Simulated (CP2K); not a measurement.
# C2H4BFO2 (SMILES BC(F)OC=O) at MNDO

Aim: the energy change on altering one bond length of C2H4BFO2 at MNDO, from 2 runs. 

The results are computed with CP2K 2026.2.

3 further runs of the same task are left out: 2 that didn't finish, 1 set aside as unsound or not needed.

## (1) The molecule

C2H4BFO2: 10 atoms, total charge 0, spin state singlet. As SMILES, `BC(F)OC=O`. The shape is that of a GFN2-xTB optimisation. This is one conformer, not always the lowest.

Bond lengths: B1–C2 1.577 Å, C2–F3 1.379 Å, C2–O4 1.420 Å, O4–C5 1.330 Å, C5–O6 1.192 Å, B1–H7 1.163 Å, B1–H8 1.163 Å, C2–H9 1.114 Å, C5–H10 1.101 Å. Some angles: B1–C2–F3 115.2°, B1–C2–O4 115.6°, F3–C2–O4 106.3°, C2–O4–C5 117.6°, O4–C5–O6 126.6°, B1–C2–H9 106.6°, F3–C2–H9 104.8°, O4–C2–H9 107.6°, C2–B1–H7 118.0°, C2–B1–H8 118.7°.

## (2) A single-point energy at MNDO

Input file qs.inp:

```
&GLOBAL
   PROJECT qs
   RUN_TYPE ENERGY
   PRINT_LEVEL MEDIUM
&END GLOBAL

&FORCE_EVAL
   METHOD QUICKSTEP
   &DFT
      CHARGE 0
      MULTIPLICITY 1
      &QS
         METHOD MNDO
         EPS_DEFAULT 1.0E-10
         &SE
            &COULOMB
               CUTOFF [angstrom] 50
               RC_RANGE [angstrom] 0
            &END COULOMB
            &EXCHANGE
               CUTOFF [angstrom] 50
               RC_RANGE [angstrom] 0
            &END EXCHANGE
         &END SE
      &END QS
      &POISSON
         PERIODIC NONE
         POISSON_SOLVER ANALYTIC
      &END POISSON
      &SCF
         SCF_GUESS ATOMIC
         EPS_SCF 1.0E-06
         MAX_SCF 100
         ADDED_MOS 8
         &DIAGONALIZATION
            ALGORITHM STANDARD
         &END DIAGONALIZATION
         &MIXING
            METHOD DIRECT_P_MIXING
            ALPHA 0.4
         &END MIXING
      &END SCF
      &PRINT
         &MOMENTS
            PERIODIC F
            REFERENCE COM
            MAX_MOMENT 1
         &END MOMENTS
         &MO ON
            ENERGIES T
            OCCUPATION_NUMBERS T
            NDIGITS 6
            &EACH
               QS_SCF 0
            &END EACH
            ADD_LAST NUMERIC
         &END MO
         &HIRSHFELD OFF
         &END HIRSHFELD
      &END PRINT
   &END DFT
   &SUBSYS
      &CELL
         ABC [angstrom] 17.9 20.9 19.2
         PERIODIC NONE
      &END CELL
      &COORD
         B      0.231630    -1.763060     0.204740
         C      0.014180    -0.238620     0.547070
         F      0.359480     0.131090     1.829500
         O      0.657810     0.682380    -0.320920
         C     -0.072870     1.676810    -0.816240
         O     -1.245900     1.835520    -0.674030
         H      0.285330    -2.068640    -0.916520
         H      0.267100    -2.530860     1.077020
         H     -1.082140    -0.051660     0.482180
         H      0.585390     2.327050    -1.412780
      &END COORD
      &TOPOLOGY
         &CENTER_COORDINATES
         &END CENTER_COORDINATES
      &END TOPOLOGY
   &END SUBSYS
&END FORCE_EVAL
```

Run with:

```bash
OMP_NUM_THREADS=1 cp2k.psmp -i qs.inp > qs.out 2>&1
```

Standard output:

```text
CP2K| version string:                                       CP2K version 2026.2
 CP2K| Input file name                                                    qs.inp

 GLOBAL| Basis set file name                                           BASIS_SET
 GLOBAL| Potential file name                                           POTENTIAL
 GLOBAL| Coordinate file name                                      __STD_INPUT__
 GLOBAL| Method name                                                        CP2K
 GLOBAL| Project name                                                         qs
 GLOBAL| Run type                                                         ENERGY
 GLOBAL| FFT library                                                       FFTW3
 GLOBAL| Diagonalization library                                       ScaLAPACK
 GLOBAL| Global print level                                               MEDIUM
 GLOBAL| Total number of message passing processes                             1
 GLOBAL| Number of threads for this process                                    1
 GLOBAL| CPU model name                                                  UNKNOWN

 CELL| Volume [angstrom^3]:                                          7182.912000
 CELL| Vector a [angstrom]:      17.900     0.000     0.000   |a| =    17.900000
 CELL| Vector b [angstrom]:       0.000    20.900     0.000   |b| =    20.900000
 CELL| Vector c [angstrom]:       0.000     0.000    19.200   |c| =    19.200000
 CELL| Angle (b,c), alpha [degree]:                                    90.000000
 CELL| Angle (a,c), beta  [degree]:                                    90.000000
 CELL| Angle (a,b), gamma [degree]:                                    90.000000
 CELL| Numerically orthorhombic:                                             YES
 CELL| Periodicity                                                          NONE

 GENERATE|  Preliminary Number of Bonds generated:                             0
 GENERATE|  Achieved consistency in connectivity generation.

                                   2008 - 2015

 SEMIEMPIRICAL|                             Coulomb Integral cutoff/taper values
 SEMIEMPIRICAL| Cutoff [a.u.]                                             94.486
 SEMIEMPIRICAL| Taper  [a.u.]                                             94.486
 SEMIEMPIRICAL| Range  [a.u.]                                              0.000

 SEMIEMPIRICAL|                            Exchange Integral cutoff/taper values
 SEMIEMPIRICAL| Cutoff [a.u.]                                             94.486
 SEMIEMPIRICAL| Taper  [a.u.]                                             94.486
 SEMIEMPIRICAL| Range  [a.u.]                                              0.000

 ATOMIC KIND INFORMATION

  1. Atomic kind: B                                     Number of atoms:       1

     Orbital Basis Set                                              Boron_STO-6G

       Number of orbital shell sets:                                           2
       Number of orbital shells:                                               2
       Number of primitive Cartesian functions:                               12
       Number of Cartesian basis functions:                                    4
       Number of spherical basis functions:                                    4
       Norm type:                                                              2

     AE Potential information for                                          Boron
       Gaussian exponent of the core charge distribution:               2.974420
       Electronic configuration (s p d ...):                       2   1   0   0

  2. Atomic kind: C                                     Number of atoms:       2

     Orbital Basis Set                                             Carbon_STO-6G

       Number of orbital shell sets:                                           2
       Number of orbital shells:                                               2
       Number of primitive Cartesian functions:                               12
       Number of Cartesian basis functions:                                    4
       Number of spherical basis functions:                                    4
       Norm type:                                                              2

     AE Potential information for                                         Carbon
       Gaussian exponent of the core charge distribution:               3.373250
       Electronic configuration (s p d ...):                       2   2   0   0

  3. Atomic kind: F                                     Number of atoms:       1

     Orbital Basis Set                                           Fluorine_STO-6G

       Number of orbital shell sets:                                           2
       Number of orbital shells:                                               2
       Number of primitive Cartesian functions:                               12
       Number of Cartesian basis functions:                                    4
       Number of spherical basis functions:                                    4
       Norm type:                                                              2

     AE Potential information for                                       Fluorine
       Gaussian exponent of the core charge distribution:               3.858025
       Electronic configuration (s p d ...):                       2   5   0   0

  4. Atomic kind: O                                     Number of atoms:       2

     Orbital Basis Set                                             Oxygen_STO-6G

       Number of orbital shell sets:                                           2
       Number of orbital shells:                                               2
       Number of primitive Cartesian functions:                               12
       Number of Cartesian basis functions:                                    4
       Number of spherical basis functions:                                    4
       Norm type:                                                              2

     AE Potential information for                                         Oxygen
       Gaussian exponent of the core charge distribution:               3.753049
       Electronic configuration (s p d ...):                       2   4   0   0

  5. Atomic kind: H                                     Number of atoms:       4

     Orbital Basis Set                                           Hydrogen_STO-6G

       Number of orbital shell sets:                                           1
       Number of orbital shells:                                               1
       Number of primitive Cartesian functions:                                6
       Number of Cartesian basis functions:                                    1
       Number of spherical basis functions:                                    1
       Norm type:                                                              2

     AE Potential information for                                       Hydrogen
       Gaussian exponent of the core charge distribution:              12.500000
       Electronic configuration (s p d ...):                       1   0   0   0

 MOLECULE KIND INFORMATION

 All atoms are their own molecule, skipping detailed information

 TOTAL NUMBERS AND MAXIMUM NUMBERS

  Total number of            - Atomic kinds:                                   5
                             - Atoms:                                         10
                             - Shell sets:                                    16
                             - Shells:                                        16
                             - Primitive Cartesian functions:                 96
                             - Cartesian basis functions:                     28
                             - Spherical basis functions:                     28

  Maximum angular momentum of the orbital basis functions:                     1

 MODULE QUICKSTEP: ATOMIC COORDINATES IN ANGSTROM

   Atom Kind Element         X             Y             Z       Z(eff)     Mass
      1    1 B     5      9.475675      8.788845      9.596380   3.0000  10.8110
      2    2 C     6      9.258225     10.313285      9.938710   4.0000  12.0107
      3    3 F     9      9.603525     10.682995     11.221140   7.0000  18.9984
      4    4 O     8      9.901855     11.234285      9.070720   6.0000  15.9994
      5    2 C     6      9.171175     12.228715      8.575400   4.0000  12.0107
      6    4 O     8      7.998145     12.387425      8.717610   6.0000  15.9994
      7    5 H     1      9.529375      8.483265      8.475120   1.0000   1.0079
      8    5 H     1      9.511145      8.021045     10.468660   1.0000   1.0079
      9    5 H     1      8.161905     10.500245      9.873820   1.0000   1.0079
     10    5 H     1      9.829435     12.878955      7.978860   1.0000   1.0079

 SCF PARAMETERS         Density guess:                                    ATOMIC
                        --------------------------------------------------------
                        max_scf:                                             100
                        max_scf_history:                                       0
                        max_diis:                                              4
                        --------------------------------------------------------
                        eps_scf:                                        1.00E-06
                        eps_scf_history:                                0.00E+00
                        eps_diis:                                       1.00E-01
                        eps_eigval:                                     1.00E-05
                        --------------------------------------------------------
                        level_shift [a.u.]:                             0.000000
                        added MOs                                         8    0
                        --------------------------------------------------------
                        Mixing method:                           DIRECT_P_MIXING
                        --------------------------------------------------------
                        No outer SCF

 PW_GRID| Information for grid number                                          1
 PW_GRID| Cutoff [a.u.]                                                      1.0
 PW_GRID| spherical cutoff:                                                   NO
 PW_GRID|   Bounds   1             -7       7                Points:          15
 PW_GRID|   Bounds   2             -9       8                Points:          18
 PW_GRID|   Bounds   3             -9       8                Points:          18
 PW_GRID| Volume element (a.u.^3)   9.974         Volume (a.u.^3)     48472.6935
 PW_GRID| Grid span                                                    FULLSPACE

 POISSON| Solver                                                        ANALYTIC
 POISSON| Periodicity                                                       NONE

 Extrapolation method: initial_guess

 Number of electrons:                                                         34
 Number of occupied orbitals:                                                 17
 Number of molecular orbitals:                                                25

 Number of orbital functions:                                                 28
 Number of independent orbital functions:                                     28

 SCF WAVEFUNCTION OPTIMIZATION

  Step     Update method      Time    Convergence         Total energy    Change
  ------------------------------------------------------------------------------
     1 P_Mix/Diag. 0.40E+00    0.0     0.76288248       -46.7645109590 -4.68E+01
     2 P_Mix/Diag. 0.40E+00    0.0     0.46948096       -49.6872000777 -2.92E+00
     3 P_Mix/Diag. 0.40E+00    0.0     0.28812100       -51.7470623648 -2.06E+00
     4 P_Mix/Diag. 0.40E+00    0.0     0.18138556       -53.1029657343 -1.36E+00
     5 P_Mix/Diag. 0.40E+00    0.0     0.11908171       -53.9638003711 -8.61E-01
     6 P_Mix/Diag. 0.40E+00    0.0     0.07746297       -54.4992601283 -5.35E-01
     7 DIIS/Diag.  0.10E-01    0.0     0.09368614       -54.8283445287 -3.29E-01
     8 DIIS/Diag.  0.83E-03    0.0     0.00208009       -55.3377590784 -5.09E-01
     9 DIIS/Diag.  0.99E-03    0.0     0.00676754       -55.3377512945  7.78E-06
    10 DIIS/Diag.  0.58E-02    0.0     0.00830012       -55.3375420917  2.09E-04
    11 DIIS/Diag.  0.46E-03    0.0     0.00157853       -55.3377667331 -2.25E-04
    12 DIIS/Diag.  0.10E-03    0.0     0.00031995       -55.3377702002 -3.47E-06
    13 DIIS/Diag.  0.29E-04    0.0     0.00006138       -55.3377703771 -1.77E-07
    14 DIIS/Diag.  0.52E-05    0.0     0.00001830       -55.3377703903 -1.32E-08
    15 DIIS/Diag.  0.94E-06    0.0     0.00000367       -55.3377703908 -5.24E-10
    16 DIIS/Diag.  0.51E-06    0.0     0.00000198       -55.3377703908 -1.83E-11
    17 DIIS/Diag.  0.26E-06    0.0     0.00000045       -55.3377703908 -3.82E-12

  *** SCF run converged in    17 steps ***

  Core-core repulsion energy [eV]:                           2934.07570897013102
  Core Hamiltonian energy [eV]:                             -2467.99229272016510
  Two-electron integral energy [eV]:                        -3943.80145624135957
  Electronic energy [eV]:                                   -4439.89302084084466

  Total energy [eV]:                                        -1505.81731187071364

  Atomic reference energy [eV]:                              1501.09056819573584
  Heat of formation [kcal/mol]:                              -109.00130724210462

 MO| EIGENVALUES AND OCCUPATION NUMBERS
 MO|
 MO|  Index      Eigenvalue [a.u.]        Eigenvalue [eV]             Occupation
 MO|      1              -1.756781             -47.804454               2.000000
 MO|      2              -1.637297             -44.553105               2.000000
 MO|      3              -1.495384             -40.691460               2.000000
 MO|      4              -1.058733             -28.809601               2.000000
 MO|      5              -0.879716             -23.938277               2.000000
 MO|      6              -0.760929             -20.705932               2.000000
 MO|      7              -0.712928             -19.399762               2.000000
 MO|      8              -0.676966             -18.421191               2.000000
 MO|      9              -0.640932             -17.440634               2.000000
 MO|     10              -0.613085             -16.682895               2.000000
 MO|     11              -0.583262             -15.871367               2.000000
 MO|     12              -0.577455             -15.713348               2.000000
 MO|     13              -0.520813             -14.172040               2.000000
 MO|     14              -0.514476             -13.999600               2.000000
 MO|     15              -0.475638             -12.942760               2.000000
 MO|     16              -0.458181             -12.467745               2.000000
 MO|     17              -0.438433             -11.930360               2.000000
 MO|     18               0.000546               0.014849               0.000000
 MO|     19               0.034158               0.929493               0.000000
 MO|     20               0.052314               1.423542               0.000000
 MO|     21               0.092753               2.523949               0.000000
 MO|     22               0.115111               3.132331               0.000000
 MO|     23               0.141211               3.842550               0.000000
 MO|     24               0.154328               4.199480               0.000000
 MO|     25               0.187098               5.091190               0.000000
 MO| Sum:                                                              34.000000
 MO| E(Fermi):           -0.438433 a.u.        -11.930360 eV
 MO| Band gap:            0.438978 a.u.         11.945209 eV

 POPULATION ANALYSIS

  # Atom   Element   Kind        Atomic population                    Net charge
       1      B         1                 2.801435                      0.198565
       2      C         2                 3.736732                      0.263268
       5      C         2                 3.620974                      0.379026
       3      F         3                 7.244190                     -0.244190
       4      O         4                 6.312542                     -0.312542
       6      O         4                 6.344018                     -0.344018
       7      H         5                 1.037296                     -0.037296
       8      H         5                 1.028630                     -0.028630
       9      H         5                 0.956769                      0.043231
      10      H         5                 0.917414                      0.082586
 # Total charge                          34.000000                     -0.000000

 SE_DIPOLE| Dipole type                                             non-periodic
 SE_DIPOLE| Moment [a.u.]          -0.23312704       0.48077382       0.63174410
 SE_DIPOLE| Moment [Debye]         -0.59254979       1.22200504       1.60573319
 SE_DIPOLE| Derivative [a.u.]       0.00000000       0.00000000       0.00000000

 ENERGY| Total FORCE_EVAL ( QS ) energy [hartree]            -55.337770390824971

 MEMORY| Estimated peak process memory [MiB]                                 138

 -------------------------------------------------------------------------------
 ----                             MULTIGRID INFO                            ----
 -------------------------------------------------------------------------------
 total grid count     :          2970              cutoff [a.u.]            1.00

 -------------------------------------------------------------------------------
 -                                                                             -
 -                                T I M I N G                                  -
 -                                                                             -
 -------------------------------------------------------------------------------
 SUBROUTINE                       CALLS  ASD         SELF TIME        TOTAL TIME
                                MAXIMUM       AVERAGE  MAXIMUM  AVERAGE  MAXIMUM
 CP2K                                 1  1.0    0.002    0.002    0.026    0.026
 qs_energies                          1  2.0    0.000    0.000    0.020    0.020
 scf_env_do_scf                       1  3.0    0.000    0.000    0.019    0.019
 scf_env_do_scf_inner_loop           17  4.0    0.001    0.001    0.019    0.019
 qs_scf_new_mos                      17  5.0    0.000    0.000    0.013    0.013
 calculate_dm_sparse                 17  6.0    0.000    0.000    0.008    0.008
 cp_dbcsr_plus_fm_fm_t               17  7.0    0.000    0.000    0.008    0.008
 dbcsr_multiply_generic              17  8.0    0.000    0.000    0.006    0.006
 qs_ks_update_qs_env                 17  5.0    0.000    0.000    0.004    0.004
 rebuild_ks_matrix                   17  6.0    0.000    0.000    0.004    0.004
 build_se_fock_matrix                17  7.0    0.000    0.000    0.004    0.004
 build_fock_matrix_coulomb           17  8.0    0.001    0.001    0.003    0.003
 make_m2s                            34  9.0    0.000    0.000    0.003    0.003
 qs_init_subsys                       1  2.0    0.000    0.000    0.003    0.003
 eigensolver_simple                  17  6.0    0.000    0.000    0.002    0.002
 -------------------------------------------------------------------------------

 -------------------------------------------------------------------------------
```

Wall time 0.2 s (1 thread of Arm Neoverse V2, shared host).

(Continued in part 2 of 2.)
